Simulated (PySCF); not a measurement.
# CH8B2N2: spin-spin couplings at several levels of theory, part 2 of 4

PySCF 2.14.0. Atoms count from 0.

## (5) Spin-spin couplings: KT2/pcJ-1

The job: settings as JSON, then the geometry in Å.

```
{"job": {"kind": "j", "xc": "KT2", "basis": "pcJ-1"}, "charge": 0, "multiplicity": 1}
B     -1.858086     1.205964     0.577591
N     -1.041425     0.078327     0.373146
C     -1.584030    -1.264172     0.479124
B      0.368327     0.231519     0.050690
N      1.197123    -0.876862    -0.156514
H     -3.030045     1.045493     0.843065
H     -1.381753     2.311747     0.485655
H     -1.085592    -1.838306     1.279089
H     -1.458298    -1.824874    -0.463438
H     -2.656948    -1.226624     0.708897
H      0.835425     1.340243    -0.040871
H      0.901131    -1.841868    -0.095799
H      2.176801    -0.768235    -0.376421
```

With the program's defaults for keys left out, this is: KT2/pcJ-1 indirect spin-spin coupling, non-relativistic, gas phase.

The log of the run:

```text
coarse grid: 10344 points
cycle   1  E = -205.6829479430  dE =  1.915e-01  |g| = 5.448e-01  |ddm| = 2.690e+00
cycle   2  E = -205.5831960350  dE =  9.975e-02  |g| = 8.590e-01  |ddm| = 1.104e+00
cycle   3  E = -205.7511821777  dE = -1.680e-01  |g| = 1.555e-01  |ddm| = 7.272e-01
cycle   4  E = -205.7573442935  dE = -6.162e-03  |g| = 3.285e-02  |ddm| = 1.367e-01
cycle   5  E = -205.7575278304  dE = -1.835e-04  |g| = 1.681e-02  |ddm| = 2.863e-02
cycle   6  E = -205.7575882201  dE = -6.039e-05  |g| = 4.665e-03  |ddm| = 1.467e-02
cycle   7  E = -205.7575938876  dE = -5.668e-06  |g| = 6.102e-04  |ddm| = 4.497e-03
final grid: 98584 points
cycle   8  E = -205.7347093765  dE = -3.984e-04  |g| = 1.411e-02  |ddm| = 3.590e-02
cycle   9  E = -205.7346601268  dE =  4.925e-05  |g| = 1.847e-02  |ddm| = 2.147e-02
cycle  10  E = -205.7347346645  dE = -7.454e-05  |g| = 5.262e-03  |ddm| = 1.637e-02
cycle  11  E = -205.7347404723  dE = -5.808e-06  |g| = 1.608e-03  |ddm| = 3.885e-03
cycle  12  E = -205.7347410407  dE = -5.685e-07  |g| = 4.367e-04  |ddm| = 1.117e-03
cycle  13  E = -205.7347410836  dE = -4.287e-08  |g| = 1.076e-04  |ddm| = 3.932e-04
cycle  14  E = -205.7347410862  dE = -2.640e-09  |g| = 4.186e-05  |ddm| = 1.044e-04
cycle  15  E = -205.7347410866  dE = -4.198e-10  |g| = 5.340e-06  |ddm| = 3.313e-05
converged SCF energy = -205.7347410866

Indirect spin-spin couplings (Hz)
  i      j    bonds     total        FC       PSO       DSO        SD
  0 B    1 N    1    -17.813   -20.399     3.081    -0.085    -0.410
  0 B    2 C    2      1.383     1.631    -0.146    -0.088    -0.013
  0 B    3 B    2      4.060     4.262    -0.116    -0.078    -0.008
  0 B    4 N    3     -1.747    -1.473    -0.170     0.045    -0.149
  0 B    5 H    1    134.154   134.263    -1.072     0.621     0.342
  0 B    6 H    1    144.458   144.518    -1.052     0.606     0.386
  0 B    7 H    3      2.698     2.864     0.419    -0.558    -0.027
  0 B    8 H    3      2.967     3.129     0.433    -0.568    -0.027
  0 B    9 H    3      5.932     6.268    -0.314     0.032    -0.053
  0 B   10 H    3      3.911     4.096    -0.147    -0.010    -0.027
  0 B   11 H    4     -0.247    -0.253     0.478    -0.478     0.007
  0 B   12 H    4      0.206     0.203     0.512    -0.501    -0.007
  1 N    2 C    1     -1.896    -1.199     0.091    -0.085    -0.703
  1 N    3 B    1    -17.009   -18.517     1.789    -0.117    -0.164
  1 N    4 N    2     -0.360    -0.162    -0.222    -0.000     0.025
  1 N    5 H    2     -1.031    -1.589     0.505     0.059    -0.006
  1 N    6 H    2     -5.029    -5.607     0.511     0.055     0.010
  1 N    7 H    2      0.596     0.761    -0.230     0.066    -0.001
  1 N    8 H    2      0.587     0.753    -0.229     0.065    -0.002
  1 N    9 H    2      0.229     0.282    -0.122     0.073    -0.005
  1 N   10 H    2     -8.330    -8.644     0.266     0.032     0.017
  1 N   11 H    3     -1.554    -1.675     0.088     0.018     0.015
  1 N   12 H    3     -4.002    -4.116    -0.089     0.216    -0.012
  2 C    3 B    2      0.691     0.801    -0.022    -0.045    -0.042
  2 C    4 N    3     -1.458    -1.473     0.024    -0.005    -0.004
  2 C    5 H    3     11.449    11.526    -0.072    -0.005         -
  2 C    6 H    3     13.638    13.699     0.369    -0.431         -
  2 C    7 H    1    132.198   130.826     0.667     0.706         -
  2 C    8 H    1    131.890   130.514     0.668     0.708         -
  2 C    9 H    1    140.769   139.600     0.487     0.682         -
  2 C   10 H    3      4.106     4.145     0.388    -0.428         -
  2 C   12 H    4      0.394     0.405     0.433    -0.445         -
  3 B    4 N    1    -23.208   -25.352     2.600    -0.087    -0.369
  3 B    5 H    3      7.894     7.947     0.436    -0.492     0.003
  3 B    6 H    3      6.060     6.155    -0.197     0.104    -0.002
  3 B    7 H    3      0.755     0.927    -0.040    -0.107    -0.025
  3 B    8 H    3      0.862     1.037    -0.055    -0.096    -0.025
  3 B    9 H    3      6.907     6.900     0.657    -0.664     0.014
  3 B   10 H    1    154.356   154.090    -1.091     1.014     0.343
  3 B   11 H    2     -1.245    -0.078    -0.070    -0.922    -0.176
  3 B   12 H    2      3.720     4.882    -0.153    -0.873    -0.135
  4 N    5 H    4     -1.823    -1.828    -0.113     0.115     0.002
  4 N    6 H    4     -0.598    -0.581    -0.096     0.088    -0.009
  4 N    9 H    4     -0.977    -1.003    -0.134     0.148     0.012
  4 N   10 H    2     -9.415    -9.790     0.285     0.093    -0.002
  4 N   11 H    1    -83.394   -79.988    -2.663    -0.251    -0.492
  4 N   12 H    1    -88.218   -84.930    -2.602    -0.219    -0.467
  5 H    6 H    2     12.003    12.053     1.796    -1.845         -
  5 H    7 H    4     -1.476    -1.341     0.941    -1.077         -
  5 H    8 H    4     -1.407    -1.271     0.974    -1.110         -
  5 H    9 H    4     -1.292    -1.350    -1.541     1.600         -
  5 H   10 H    4      0.328     0.430     1.059    -1.161         -
  5 H   12 H    5      0.883     0.978     1.210    -1.304         -
  6 H    7 H    4     -1.163    -1.048     1.364    -1.479         -
  6 H    8 H    4     -1.018    -0.903     1.373    -1.488         -
  6 H    9 H    4     -0.467    -0.314     1.147    -1.299         -
  6 H   10 H    4      0.382     0.343    -1.093     1.133         -
  7 H    8 H    2    -15.501   -15.606     2.418    -2.313         -
  7 H    9 H    2    -17.258   -17.291     2.458    -2.425         -
  7 H   10 H    4     -1.207    -1.089     1.247    -1.365         -
  8 H    9 H    2    -17.240   -17.272     2.451    -2.419         -
  8 H   10 H    4     -1.188    -1.069     1.246    -1.366         -
  8 H   11 H    5     -0.168    -0.294    -1.989     2.116         -
  9 H   10 H    4      0.328     0.411     1.563    -1.646         -
  9 H   11 H    5     -0.355    -0.310     1.038    -1.083         -
 10 H   11 H    3     17.552    17.833     2.814    -3.095         -
 10 H   12 H    3      5.091     5.404     0.241    -0.554         -
 11 H   12 H    2     -3.515    -4.274     6.201    -5.442         -
```

It took 23 s on 1 thread of Arm Neoverse V2, shared host; peak memory 0.77 GiB.

In short: J(B3,H10) 154.4 Hz, J(B0,H5) 139.3 Hz, J(C2,H7) 135.0 Hz (means over like pairs).

## (6) J couplings: PBE0/pcJ-1

Settings changed since step 5:

```diff
@@ -1,2 +1,2 @@
-{"job": {"kind": "j", "xc": "KT2", "basis": "pcJ-1"}, "charge": 0, "multiplicity": 1}
+{"job": {"kind": "j", "xc": "PBE0", "basis": "pcJ-1"}, "charge": 0, "multiplicity": 1}
 B     -1.858086     1.205964     0.577591
```

With the program's defaults for keys left out, this is: PBE0/pcJ-1 indirect spin-spin coupling, non-relativistic, gas phase.

The log of the run:

```text
coarse grid: 10344 points
cycle   1  E = -201.9145590990  dE =  2.762e-01  |g| = 4.056e-01  |ddm| = 2.649e+00
cycle   2  E = -201.9078952025  dE =  6.664e-03  |g| = 4.643e-01  |ddm| = 6.376e-01
cycle   3  E = -201.9534266438  dE = -4.553e-02  |g| = 7.611e-02  |ddm| = 3.364e-01
cycle   4  E = -201.9546065965  dE = -1.180e-03  |g| = 2.448e-02  |ddm| = 6.352e-02
cycle   5  E = -201.9547297176  dE = -1.231e-04  |g| = 7.837e-03  |ddm| = 1.715e-02
cycle   6  E = -201.9547416262  dE = -1.191e-05  |g| = 1.914e-03  |ddm| = 5.567e-03
cycle   7  E = -201.9547424820  dE = -8.558e-07  |g| = 2.149e-04  |ddm| = 1.612e-03
final grid: 98584 points
cycle   8  E = -201.9781544382  dE = -7.439e-05  |g| = 8.833e-03  |ddm| = 2.271e-02
cycle   9  E = -201.9781409389  dE =  1.350e-05  |g| = 1.209e-02  |ddm| = 1.362e-02
cycle  10  E = -201.9781722889  dE = -3.135e-05  |g| = 1.094e-03  |ddm| = 7.481e-03
cycle  11  E = -201.9781725502  dE = -2.613e-07  |g| = 3.278e-04  |ddm| = 8.357e-04
cycle  12  E = -201.9781725669  dE = -1.674e-08  |g| = 1.353e-04  |ddm| = 2.219e-04
cycle  13  E = -201.9781725711  dE = -4.145e-09  |g| = 2.430e-05  |ddm| = 1.071e-04
cycle  14  E = -201.9781725712  dE = -1.151e-10  |g| = 8.356e-06  |ddm| = 1.917e-05
converged SCF energy = -201.9781725712

Indirect spin-spin couplings (Hz)
  i      j    bonds     total        FC       PSO       DSO        SD
  0 B    1 N    1    -25.225   -28.079     3.308    -0.085    -0.369
  0 B    2 C    2      1.026     1.273    -0.144    -0.088    -0.015
  0 B    3 B    2      3.081     3.282    -0.125    -0.079     0.002
  0 B    4 N    3     -1.867    -1.625    -0.160     0.045    -0.127
  0 B    5 H    1    129.968   130.119    -1.133     0.623     0.360
  0 B    6 H    1    138.961   139.054    -1.111     0.608     0.410
  0 B    7 H    3      3.066     3.230     0.421    -0.558    -0.026
  0 B    8 H    3      3.283     3.441     0.435    -0.568    -0.025
  0 B    9 H    3      5.569     5.917    -0.327     0.032    -0.052
  0 B   10 H    3      3.829     4.023    -0.159    -0.011    -0.025
  0 B   11 H    4     -0.211    -0.223     0.479    -0.478     0.011
  0 B   12 H    4      0.234     0.242     0.499    -0.501    -0.006
  1 N    2 C    1     -8.281    -7.559     0.067    -0.085    -0.704
  1 N    3 B    1    -23.862   -25.532     1.929    -0.117    -0.143
  1 N    4 N    2      0.034     0.239    -0.226    -0.000     0.021
  1 N    5 H    2     -0.569    -1.130     0.511     0.058    -0.008
  1 N    6 H    2     -3.716    -4.298     0.521     0.055     0.006
  1 N    7 H    2      0.664     0.836    -0.235     0.065    -0.002
  1 N    8 H    2      0.653     0.826    -0.234     0.064    -0.003
  1 N    9 H    2      0.393     0.453    -0.128     0.072    -0.005
  1 N   10 H    2     -6.601    -6.926     0.278     0.031     0.015
  1 N   11 H    3     -1.462    -1.585     0.091     0.018     0.014
  1 N   12 H    3     -3.540    -3.642    -0.098     0.216    -0.016
  2 C    3 B    2      0.249     0.367    -0.028    -0.046    -0.045
  2 C    4 N    3     -1.726    -1.750     0.028    -0.005     0.001
  2 C    5 H    3      9.387     9.459    -0.067    -0.005         -
  2 C    6 H    3     10.853    10.911     0.372    -0.430         -
  2 C    7 H    1    130.500   129.083     0.703     0.714         -
  2 C    8 H    1    130.279   128.860     0.704     0.715         -
  2 C    9 H    1    137.011   135.789     0.533     0.688         -
  2 C   10 H    3      3.936     3.975     0.388    -0.427         -
  2 C   12 H    4      0.478     0.487     0.436    -0.444         -
  3 B    4 N    1    -30.944   -33.307     2.778    -0.087    -0.328
  3 B    5 H    3      6.745     6.803     0.434    -0.491    -0.001
  3 B    6 H    3      5.668     5.775    -0.210     0.105    -0.001
  3 B    7 H    3      1.108     1.288    -0.047    -0.107    -0.026
  3 B    8 H    3      1.208     1.391    -0.062    -0.096    -0.026
  3 B    9 H    3      6.490     6.488     0.654    -0.664     0.012
  3 B   10 H    1    146.381   146.151    -1.143     1.016     0.356
  3 B   11 H    2     -1.589    -0.419    -0.085    -0.921    -0.163
  3 B   12 H    2      2.001     3.180    -0.182    -0.872    -0.124
  4 N    5 H    4     -1.140    -1.146    -0.111     0.115     0.003
  4 N    6 H    4     -0.408    -0.394    -0.093     0.088    -0.008
  4 N    7 H    4     -0.163    -0.209     0.054    -0.046     0.037
  4 N    8 H    4     -0.202    -0.246     0.058    -0.051     0.038
  4 N    9 H    4     -0.828    -0.856    -0.133     0.148     0.013
  4 N   10 H    2     -6.868    -7.248     0.291     0.092    -0.003
  4 N   11 H    1    -80.693   -77.375    -2.695    -0.256    -0.367
  4 N   12 H    1    -84.022   -80.782    -2.664    -0.226    -0.351
  5 H    6 H    2      9.352     9.412     1.777    -1.837         -
  5 H    7 H    4     -0.926    -0.792     0.940    -1.074         -
  5 H    8 H    4     -0.874    -0.740     0.973    -1.107         -
  5 H    9 H    4     -0.597    -0.660    -1.539     1.602         -
  5 H   10 H    4      0.394     0.498     1.054    -1.158         -
  5 H   12 H    5      0.475     0.572     1.205    -1.303         -
  6 H    7 H    4     -0.826    -0.710     1.361    -1.477         -
  6 H    8 H    4     -0.725    -0.610     1.371    -1.486         -
  6 H    9 H    4     -0.185    -0.033     1.144    -1.296         -
  6 H   10 H    4      0.655     0.616    -1.094     1.134         -
  7 H    8 H    2    -13.253   -13.350     2.399    -2.302         -
  7 H    9 H    2    -14.617   -14.640     2.437    -2.414         -
  7 H   10 H    4     -0.834    -0.714     1.243    -1.362         -
  8 H    9 H    2    -14.612   -14.633     2.430    -2.409         -
  8 H   10 H    4     -0.818    -0.697     1.242    -1.363         -
  9 H   10 H    4      0.293     0.374     1.563    -1.644         -
  9 H   11 H    5     -0.267    -0.224     1.039    -1.082         -
 10 H   11 H    3     13.188    13.469     2.808    -3.090         -
 10 H   12 H    3      4.751     5.059     0.244    -0.552         -
 11 H   12 H    2     -3.002    -3.722     6.143    -5.424         -
```

Wall time 28 s (1 thread of Arm Neoverse V2, shared host); peak memory 0.93 GiB.

Key values: J(B3,H10) 146.4 Hz, J(B0,H5) 134.5 Hz, J(C2,H7) 132.6 Hz (means over like pairs).

## (7) Spin-spin couplings: B97-2/pcJ-1

Settings changed since step 6:

```diff
@@ -1,2 +1,2 @@
-{"job": {"kind": "j", "xc": "PBE0", "basis": "pcJ-1"}, "charge": 0, "multiplicity": 1}
+{"job": {"kind": "j", "xc": "B97-2", "basis": "pcJ-1"}, "charge": 0, "multiplicity": 1}
 B     -1.858086     1.205964     0.577591
```

Level: B97-2/pcJ-1 indirect spin-spin coupling, non-relativistic, gas phase.

The log of the run:

```text
coarse grid: 10344 points
cycle   1  E = -202.1029668185  dE =  2.549e-01  |g| = 4.222e-01  |ddm| = 2.658e+00
cycle   2  E = -202.0894596524  dE =  1.351e-02  |g| = 5.100e-01  |ddm| = 6.758e-01
cycle   3  E = -202.1447858317  dE = -5.533e-02  |g| = 7.880e-02  |ddm| = 3.687e-01
cycle   4  E = -202.1460906727  dE = -1.305e-03  |g| = 2.539e-02  |ddm| = 6.816e-02
cycle   5  E = -202.1462186676  dE = -1.280e-04  |g| = 9.078e-03  |ddm| = 1.807e-02
cycle   6  E = -202.1462351467  dE = -1.648e-05  |g| = 2.039e-03  |ddm| = 6.521e-03
cycle   7  E = -202.1462361493  dE = -1.003e-06  |g| = 2.315e-04  |ddm| = 1.805e-03
final grid: 98584 points
cycle   8  E = -202.1614569397  dE = -9.861e-05  |g| = 3.017e-03  |ddm| = 2.350e-02
cycle   9  E = -202.1614578213  dE = -8.816e-07  |g| = 1.986e-03  |ddm| = 4.722e-03
cycle  10  E = -202.1614588936  dE = -1.072e-06  |g| = 4.680e-04  |ddm| = 2.027e-03
cycle  11  E = -202.1614589336  dE = -4.003e-08  |g| = 2.079e-04  |ddm| = 3.592e-04
cycle  12  E = -202.1614589431  dE = -9.477e-09  |g| = 3.934e-05  |ddm| = 1.633e-04
cycle  13  E = -202.1614589433  dE = -2.296e-10  |g| = 1.774e-05  |ddm| = 3.061e-05
converged SCF energy = -202.1614589433

Indirect spin-spin couplings (Hz)
  i      j    bonds     total        FC       PSO       DSO        SD
  0 B    1 N    1    -27.350   -30.130     3.193    -0.085    -0.328
  0 B    2 C    2      1.310     1.544    -0.135    -0.088    -0.011
  0 B    3 B    2      3.285     3.480    -0.119    -0.079     0.003
  0 B    4 N    3     -1.911    -1.691    -0.155     0.045    -0.110
  0 B    5 H    1    133.733   133.842    -1.106     0.619     0.378
  0 B    6 H    1    142.145   142.206    -1.085     0.605     0.420
  0 B    7 H    3      3.715     3.874     0.425    -0.558    -0.026
  0 B    8 H    3      3.900     4.054     0.439    -0.568    -0.025
  0 B    9 H    3      5.539     5.868    -0.319     0.032    -0.042
  0 B   10 H    3      3.842     4.029    -0.156    -0.010    -0.020
  0 B   11 H    4     -0.270    -0.281     0.479    -0.478     0.010
  0 B   12 H    4      0.160     0.168     0.499    -0.502    -0.005
  1 N    2 C    1     -8.380    -7.722     0.082    -0.085    -0.654
  1 N    3 B    1    -25.550   -27.178     1.884    -0.117    -0.138
  1 N    4 N    2     -0.051     0.138    -0.218    -0.000     0.029
  1 N    5 H    2     -0.634    -1.197     0.498     0.058     0.007
  1 N    6 H    2     -3.779    -4.362     0.505     0.055     0.023
  1 N    7 H    2      0.627     0.795    -0.232     0.065    -0.001
  1 N    8 H    2      0.619     0.788    -0.232     0.065    -0.002
  1 N    9 H    2      0.393     0.451    -0.130     0.072    -0.001
  1 N   10 H    2     -6.378    -6.702     0.271     0.031     0.022
  1 N   11 H    3     -1.373    -1.495     0.087     0.018     0.017
  1 N   12 H    3     -3.357    -3.459    -0.099     0.216    -0.015
  2 C    3 B    2      0.493     0.600    -0.024    -0.046    -0.037
  2 C    4 N    3     -1.781    -1.801     0.026    -0.005    -0.001
  2 C    5 H    3      9.233     9.304    -0.066    -0.005         -
  2 C    6 H    3     10.555    10.613     0.373    -0.430         -
  2 C    7 H    1    125.018   123.635     0.672     0.712         -
  2 C    8 H    1    124.801   123.415     0.673     0.713         -
  2 C    9 H    1    130.801   129.606     0.509     0.686         -
  2 C   10 H    3      3.933     3.971     0.389    -0.427         -
  2 C   12 H    4      0.487     0.496     0.436    -0.445         -
  3 B    4 N    1    -33.045   -35.351     2.692    -0.087    -0.298
  3 B    5 H    3      6.605     6.654     0.437    -0.491     0.005
  3 B    6 H    3      5.697     5.802    -0.209     0.104     0.000
  3 B    7 H    3      1.258     1.435    -0.045    -0.107    -0.025
  3 B    8 H    3      1.344     1.524    -0.059    -0.096    -0.025
  3 B    9 H    3      6.350     6.343     0.656    -0.664     0.016
  3 B   10 H    1    148.343   148.079    -1.129     1.012     0.380
  3 B   11 H    2     -1.292    -0.149    -0.061    -0.923    -0.159
  3 B   12 H    2      1.935     3.097    -0.155    -0.874    -0.133
  4 N    5 H    4     -1.132    -1.139    -0.112     0.115     0.003
  4 N    6 H    4     -0.423    -0.413    -0.092     0.087    -0.006
  4 N    7 H    4     -0.218    -0.257     0.052    -0.046     0.033
  4 N    8 H    4     -0.261    -0.299     0.056    -0.051     0.033
  4 N    9 H    4     -0.850    -0.876    -0.133     0.148     0.012
  4 N   10 H    2     -6.848    -7.236     0.283     0.092     0.013
  4 N   11 H    1    -77.893   -74.538    -2.691    -0.256    -0.408
  4 N   12 H    1    -80.784   -77.488    -2.671    -0.226    -0.399
  5 H    6 H    2     10.035    10.097     1.779    -1.841         -
  5 H    7 H    4     -0.698    -0.565     0.942    -1.075         -
  5 H    8 H    4     -0.651    -0.518     0.975    -1.108         -
  5 H    9 H    4     -0.368    -0.431    -1.540     1.603         -
  5 H   10 H    4      0.483     0.586     1.055    -1.158         -
  5 H   12 H    5      0.410     0.506     1.207    -1.303         -
  6 H    7 H    4     -0.557    -0.442     1.364    -1.478         -
  6 H    8 H    4     -0.470    -0.357     1.373    -1.486         -
  6 H   10 H    4      1.168     1.128    -1.094     1.134         -
  7 H    8 H    2    -11.368   -11.465     2.404    -2.307         -
  7 H    9 H    2    -12.665   -12.688     2.443    -2.419         -
  7 H   10 H    4     -0.672    -0.553     1.244    -1.363         -
  8 H    9 H    2    -12.667   -12.689     2.436    -2.414         -
  8 H   10 H    4     -0.661    -0.542     1.243    -1.363         -
  9 H   10 H    4      0.312     0.392     1.565    -1.645         -
  9 H   11 H    5     -0.260    -0.218     1.039    -1.082         -
 10 H   11 H    3     12.112    12.391     2.814    -3.093         -
 10 H   12 H    3      4.465     4.770     0.248    -0.553         -
 11 H   12 H    2     -2.803    -3.537     6.167    -5.432         -
```

It took 28 s on 1 thread of Arm Neoverse V2, shared host; peak memory 0.88 GiB.

Key values: J(B3,H10) 148.3 Hz, J(B0,H5) 137.9 Hz, J(C2,H7) 126.9 Hz (means over like pairs).

[end of part 2 of 4]
